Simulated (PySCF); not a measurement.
# C₃H₁₄Si₃: runs on many settings, part 3 of 3

PySCF 2.14.0. Atoms count from 0.

**5. TDDFT and polarisability: HCTH407/ANO-RCC-VDZP**

Job settings and geometry (Å):

```
{"job": {"kind": "uv", "xc": "HCTH407", "basis": "ANO-RCC-VDZP", "nstates": 12, "ntriplets": 0, "tda": false, "scf": {"aux": "def2-qzvpp-jkfit", "guess": "huckel"}}, "charge": 0, "multiplicity": 1}
C     -1.802942     0.092985     1.013609
C     -1.698609    -0.702116    -0.280955
C     -0.817105    -0.023084    -1.324327
Si     1.017256     0.198909    -0.800915
Si     1.298405     2.132063     0.461132
Si     1.789186    -1.785668     0.131259
H     -2.516530    -0.374098     1.689670
H     -2.137025     1.109211     0.812706
H     -0.840289     0.143691     1.518151
H     -2.703514    -0.838835    -0.692892
H     -1.299107    -1.696326    -0.060573
H     -1.250554     0.948144    -1.574513
H     -0.851326    -0.616643    -2.240630
H      1.709361     0.411112    -2.096675
H      1.288377     1.857116     1.903067
H      2.583734     2.778025     0.183226
H      0.270799     3.155347     0.239939
H      1.459799    -2.991911    -0.635249
H      3.247387    -1.776513     0.274337
H      1.247547    -2.010730     1.476599
```

With the program's defaults for keys left out, this is: TDDFT HCTH407/ANO-RCC-VDZP, vertical, gas phase, core orbitals frozen in the response.

The log of the run:

```text
final grid: 144616 points
cycle   1  E = -988.3002806477  dE =  1.592e-01  |g| = 2.969e+00  |ddm| = 6.760e+00
cycle   2  E = -974.8155324314  dE =  1.348e+01  |g| = 5.256e+00  |ddm| = 3.322e+01
cycle   3  E = -990.2749516973  dE = -1.546e+01  |g| = 1.326e+00  |ddm| = 3.288e+01
cycle   4  E = -990.8009569938  dE = -5.260e-01  |g| = 7.117e-01  |ddm| = 2.906e+00
cycle   5  E = -990.9507303846  dE = -1.498e-01  |g| = 3.237e-01  |ddm| = 1.153e+00
cycle   6  E = -990.9776563200  dE = -2.693e-02  |g| = 8.850e-02  |ddm| = 3.953e-01
cycle   7  E = -990.9800730526  dE = -2.417e-03  |g| = 1.952e-02  |ddm| = 1.120e-01
cycle   8  E = -990.9801874888  dE = -1.144e-04  |g| = 6.071e-03  |ddm| = 2.785e-02
cycle   9  E = -990.9801967982  dE = -9.309e-06  |g| = 1.783e-03  |ddm| = 8.514e-03
cycle  10  E = -990.9801978776  dE = -1.079e-06  |g| = 4.637e-04  |ddm| = 2.969e-03
cycle  11  E = -990.9801979517  dE = -7.406e-08  |g| = 1.100e-04  |ddm| = 7.441e-04
cycle  12  E = -990.9801979560  dE = -4.261e-09  |g| = 2.465e-05  |ddm| = 1.796e-04
cycle  13  E = -990.9801979562  dE = -2.542e-10  |g| = 4.846e-06  |ddm| = 4.356e-05
converged SCF energy = -990.9801979562

Static polarisability (au): isotropic 119.032, principal 105.188 119.113 132.795

Singlet excitations
state   eV       nm        f      main configurations
  1   6.0041    206.5   0.00872   H->L 0.68, H-1->L 0.22
  2   6.1860    200.4   0.03663   H-1->L 0.45, H->L+1 0.30, H->L 0.17
  3   6.3218    196.1   0.04080   H->L+1 0.46, H-1->L+1 0.21, H-1->L 0.17
  4   6.4225    193.0   0.12551   H-1->L+1 0.57, H->L+1 0.10, H->L 0.10
  5   6.4599    191.9   0.01168   H-2->L 0.86
  6   6.7464    183.8   0.04844   H->L+2 0.61, H->L+3 0.17, H-1->L+2 0.11
  7   6.8419    181.2   0.00303   H-1->L+2 0.43, H-2->L+1 0.40
  8   6.8443    181.1   0.01433   H->L+3 0.57, H-1->L+3 0.11, H->L+2 0.11
  9   6.8876    180.0   0.01242   H-1->L+3 0.67, H-1->L+2 0.10
 10   7.0096    176.9   0.00802   H-2->L+1 0.31, H-1->L+2 0.24, H-2->L+2 0.10
 11   7.1138    174.3   0.01115   H-3->L 0.90
 12   7.2452    171.1   0.00335   H->L+4 0.53, H-5->L 0.19, H-1->L+4 0.15
```

Run time: 54 s. Hardware: 1 thread of AMD EPYC 9R45, shared host; peak memory 0.63 GiB.

In short: HOMO -7.03 eV, LUMO -1.24 eV; lowest singlet 6.00 eV.

**6. Shielding tensors: PBE0/cc-pVDZ**

The job, as its differences from that of step 5:

```diff
@@ -1,2 +1,2 @@
-{"job": {"kind": "uv", "xc": "HCTH407", "basis": "ANO-RCC-VDZP", "nstates": 12, "ntriplets": 0, "tda": false, "scf": {"aux": "def2-qzvpp-jkfit", "guess": "huckel"}}, "charge": 0, "multiplicity": 1}
+{"job": {"kind": "nmr", "xc": "PBE0", "basis": "cc-pVDZ", "pop": false, "gauge": [10, 10, 10], "scf": {"max_cycle": 57}}, "charge": 0, "multiplicity": 1}
 C     -1.802942     0.092985     1.013609
```

With the program's defaults for keys left out, this is: common gauge origin PBE0/cc-pVDZ NMR shielding, non-relativistic, gas phase.

The log of the run:

```text
final grid: 144616 points
cycle   1  E = -990.6515866047  dE =  7.053e-02  |g| = 3.510e-01  |ddm| = 7.527e+00
cycle   2  E = -990.6400010963  dE =  1.159e-02  |g| = 4.095e-01  |ddm| = 1.455e+00
cycle   3  E = -990.6868919851  dE = -4.689e-02  |g| = 3.725e-02  |ddm| = 7.408e-01
cycle   4  E = -990.6872409698  dE = -3.490e-04  |g| = 1.842e-02  |ddm| = 9.067e-02
cycle   5  E = -990.6873400425  dE = -9.907e-05  |g| = 3.078e-03  |ddm| = 3.735e-02
cycle   6  E = -990.6873426152  dE = -2.573e-06  |g| = 6.642e-04  |ddm| = 6.797e-03
cycle   7  E = -990.6873427563  dE = -1.410e-07  |g| = 1.844e-04  |ddm| = 1.604e-03
cycle   8  E = -990.6873427663  dE = -9.974e-09  |g| = 3.799e-05  |ddm| = 4.448e-04
cycle   9  E = -990.6873427668  dE = -4.982e-10  |g| = 8.672e-06  |ddm| = 8.412e-05
converged SCF energy = -990.6873427668

GIAO shielding tensors (ppm)
atom      isotropic    diamagn.    paramagn.     s11        s22        s33       span
  0 C      194.089     519.706    -325.617    -57.641    179.205    460.703    518.344
  1 C      -80.654    -301.958     221.305   -315.512   -236.195    309.746    625.258
  2 C     -200.431    -212.072      11.641   -510.681   -414.424    323.812    834.493
  3 Si     472.588    1060.593    -588.005    301.499    462.481    653.783    352.284
  4 Si     787.322    1574.918    -787.596    526.627    882.685    952.654    426.026
  5 Si     507.001     928.543    -421.543    296.379    481.499    743.123    446.744
  6 H      -86.848    -284.163     197.315   -432.825   -170.830    343.110    775.935
  7 H       79.703     354.297    -274.594   -292.271     64.702    466.678    758.949
  8 H      315.703    1112.568    -796.865    -51.170    414.109    584.169    635.340
  9 H     -441.483   -1366.319     924.836   -770.227   -690.020    135.798    906.024
 10 H     -297.276    -670.488     373.212   -610.433   -517.646    236.252    846.685
 11 H     -172.416    -189.407      16.992   -620.335   -293.365    396.454   1016.789
 12 H     -582.069   -1381.184     799.115   -941.137   -915.390    110.321   1051.458
 13 H     -197.413    -219.155      21.743   -881.207   -338.951    627.921   1509.128
 14 H      640.786    1083.244    -442.457   -128.163    916.305   1134.218   1262.380
 15 H      669.576    1055.759    -386.184   -128.146    965.882   1170.991   1299.137
 16 H      113.533     295.847    -182.314   -552.243    139.345    753.498   1305.740
 17 H     -802.641   -1177.423     374.782  -1325.075  -1232.369    149.521   1474.596
 18 H      469.471     719.667    -250.196   -340.802    668.284   1080.931   1421.733
 19 H      229.359     398.870    -169.511   -503.743    289.272    902.548   1406.292
```

Wall time 8 s (1 thread of AMD EPYC 9R45, shared host); peak memory 0.79 GiB.

It converged, yet the result is unsound: a common gauge origin replaces GIAOs, so the shieldings depend on where the origin lies. Its shieldings differ from those of step 2 (PBE0/pcSseg-1) by up to 831 ppm (H17).

**7. Comparing the runs: electronic excitations**

Excitations and ground-state properties, with basis size and wall time:

```
                 run  lowest singlet (eV)  brightest (eV)      f  gap (eV)  α (Å³)  μ (D)  functions  time
      PBE0/def2-SVPD                 6.47            6.87  0.120      7.56   18.57   1.13        244  28 s
HCTH407/ANO-RCC-VDZP                 6.00            6.42  0.126      5.79   17.64   1.15        166  54 s
```

**8. Outcome**

This closing draws on all 3 parts.

```
                                                                  quantity                                               value
                                    13C shifts against TMS (PBE0/pcSseg-1)                                25.2, 18.7, 17.1 ppm
    1H shifts against TMS (PBE0/pcSseg-1, means over atoms taken as alike)                    4.01, 3.51, 1.59, 1.15, 0.95 ppm
  29Si shifts against TMS (PBE0/pcSseg-1, means over atoms taken as alike)                                   -86.8, -113.1 ppm
potential on the surface of density 0.002 e/bohr³, 1st and 99th percentile                                  -0.05 V and 0.94 V
                                           lowest singlet (PBE0/def2-SVPD)                         6.47 eV (192 nm), f = 0.085
                                  brightest single state of those computed                         state 3, 6.87 eV, f = 0.120
                                                            lowest triplet                                             5.59 eV
                              largest coupling of the table (PBE0/cc-pVDZ)  1J(Si,H) Si4–H14, -170.8 Hz (mean over like pairs)
                                               range of the lowest singlet                                     6.00 to 6.47 eV
                                             property runs in this session     5, of which 0 failed and 1 gave unsound results
```

**Reading.** Single values in the summary come from the first sound run of each kind (PBE0/pcSseg-1; PBE0/def2-SVPD; PBE0/cc-pVDZ), which need not be the best level. At PBE0/pcSseg-1: The largest span, 84 ppm, is at Si3, where the paramagnetic term is -446 ppm. By nearest atom (PBE0/pcSseg-1), the HOMO sits on Si3, Si4 about 25 % each; Si5 8 % and the LUMO on Si3 20 %; Si4, Si5 about 12 % each. The first singlet state (HOMO→LUMO 0.85, HOMO→LUMO+1 0.09) lies at 6.47 eV and is bright; of the 6 states computed, the strongest absorption comes from state 3 at 6.87 eV. The lowest triplet lies 0.88 eV below the lowest singlet (triplets in Tamm-Dancoff, singlets in full TDDFT). Of the pairs tabulated at PBE0/cc-pVDZ, Si4–H14 (mean over like pairs) couples most strongly (-170.8 Hz; Fermi contact -170.8 Hz). Couplings across rotatable bonds belong to this one conformer; where others are populated, the observed values are averages, and the simulated multiplets take (2 J gauche + J anti)/3 across rotating chain bonds. The lowest singlet runs from 6.00 eV (HCTH407/ANO-RCC-VDZP) to 6.47 eV (PBE0/def2-SVPD), while the orbital gap spans 5.79 to 7.56 eV. The lowest state need not be the same one in every run. The runs solved for a few states only, so the brightest column depends on that window. Couplings from bases without tight functions are rough.
